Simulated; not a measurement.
**Mo2Se3S: band edges up the ladder**

Aim: the gap, band edges and levels at named points of Mo2Se3S.

Program: an electronic-structure code. Level of theory: DFT PBE+D3(BJ), scalar-relativistic, plane waves, PAW. These are calculated values, not measurements.

That is the level of the relaxation; later steps name their own.

**1. The starting structure**

The structure is orthorhombic, space group Pmn2_1 (No. 31). Conventional cell: a = 3.266 Å, b = 5.656 Å, c = 12.699 Å, α = 90.00°, β = 90.00°, γ = 90.00°. Mo (site symmetry m) is surrounded by 5 Se at 2.48 Å and 1 S at 2.48 Å. Around Mo (site symmetry m) lie 2 S at 2.48 Å and 4 Se at 2.48 Å. Se (site symmetry m) is surrounded by 3 Mo at 2.48 Å. S (site symmetry m) has 3 Mo at 2.48 Å as nearest neighbours.

Coordinates:

```
CELL_PARAMETERS angstrom
6.53101 0.00000 0.00000
-1.63275 2.82801 0.00000
0.00000 0.00000 12.69931
ATOMIC_POSITIONS crystal
Mo 0.16667 0.66667 0.25000
Mo 0.66667 0.66667 0.25000
Mo 0.33333 0.33333 0.75000
Mo 0.83333 0.33333 0.75000
Se 0.16667 0.66667 0.62300
Se 0.66667 0.66667 0.62300
Se 0.33333 0.33333 0.12300
Se 0.83333 0.33333 0.12300
Se 0.16667 0.66667 0.87700
S 0.66667 0.66667 0.87700
Se 0.33333 0.33333 0.37700
S 0.83333 0.33333 0.37700
```

**2. Quick check of gap, pressure and forces**

The input, input.yaml:

```yaml
crystal:
  lattice:
    - [6.53101372, 0.0, 0.0]
    - [-1.63275343, 2.8280119, 0.0]
    - [0.0, 0.0, 12.69930784]
  atoms:
    - { symbol: Mo, position: [0.16666667, 0.66666667, 0.25] }
    - { symbol: Mo, position: [0.66666667, 0.66666667, 0.25] }
    - { symbol: Mo, position: [0.33333333, 0.33333333, 0.75] }
    - { symbol: Mo, position: [0.83333333, 0.33333333, 0.75] }
    - { symbol: Se, position: [0.16666667, 0.66666667, 0.623] }
    - { symbol: Se, position: [0.66666667, 0.66666667, 0.623] }
    - { symbol: Se, position: [0.33333333, 0.33333333, 0.123] }
    - { symbol: Se, position: [0.83333333, 0.33333333, 0.123] }
    - { symbol: Se, position: [0.16666667, 0.66666667, 0.877] }
    - { symbol: S, position: [0.66666667, 0.66666667, 0.877] }
    - { symbol: Se, position: [0.33333333, 0.33333333, 0.377] }
    - { symbol: S, position: [0.83333333, 0.33333333, 0.377] }
basis:
  ecutwfc: 420
kpoints:
  mp_grid: { grid: [6, 6, 2] }
hamiltonian:
  xc: pbe
  dispersion: d3bj
scf:
  occupations: { method: gaussian, width: 0.1 }
output:
  forces: true
  stress: true
  eigenvalues: true
```

Command:

```sh
$ dft run input.yaml --threads 4 --pin off --max-ram 10240MiB --backend cpu --events-out ev --progress --plain --runs-dir out
```

Output (excerpt; [...] marks lines left out):

```text
[...]
SCF converged after 8 iterations
Free energy (F): -54456.382505 eV
[...]
E sigma→0 (E₀):  -54456.382505 eV
Fermi energy:    12.616250 eV
[...]
--- Forces (eV/Å), atoms counted from 1 ---
  atom   1  Mo    -0.72593073    -0.41911630     0.84930604
  atom   2  Mo     0.72883470     0.42079291     1.56202945
  atom   3  Mo     0.72593073     0.41911630     0.84930604
  atom   4  Mo    -0.72883470    -0.42079291     1.56202945
  atom   5  Se    -0.07029418    -0.04058437    -1.23176527
  atom   6  Se     0.07251117     0.04186434    -1.17928883
  atom   7  Se     0.07029418     0.04058437    -1.23176527
  atom   8  Se    -0.07251117    -0.04186434    -1.17928883
[...]
--- Stress (GPa, compression-positive) ---
        0.315822      -0.060470       0.000000
       -0.060470       0.385647       0.000000
        0.000000       0.000000       4.181214
  P = ⅓ Tr σ = 1.6276 GPa (16.276 kbar)
--- Band table (eV; the first three rows and the last of 32) ---
[...]
```

It took 19 s on 4 threads of Arm Neoverse V1, shared host; peak memory 0.93 GiB.

The probe gives pressure 1.6 GPa, largest force 1.77 eV/Å, gap on this mesh 0.82 eV. With stress or forces this large, a rough relaxation on a coarse mesh goes ahead of the careful one.

(Part 1 of 4 ends here.)
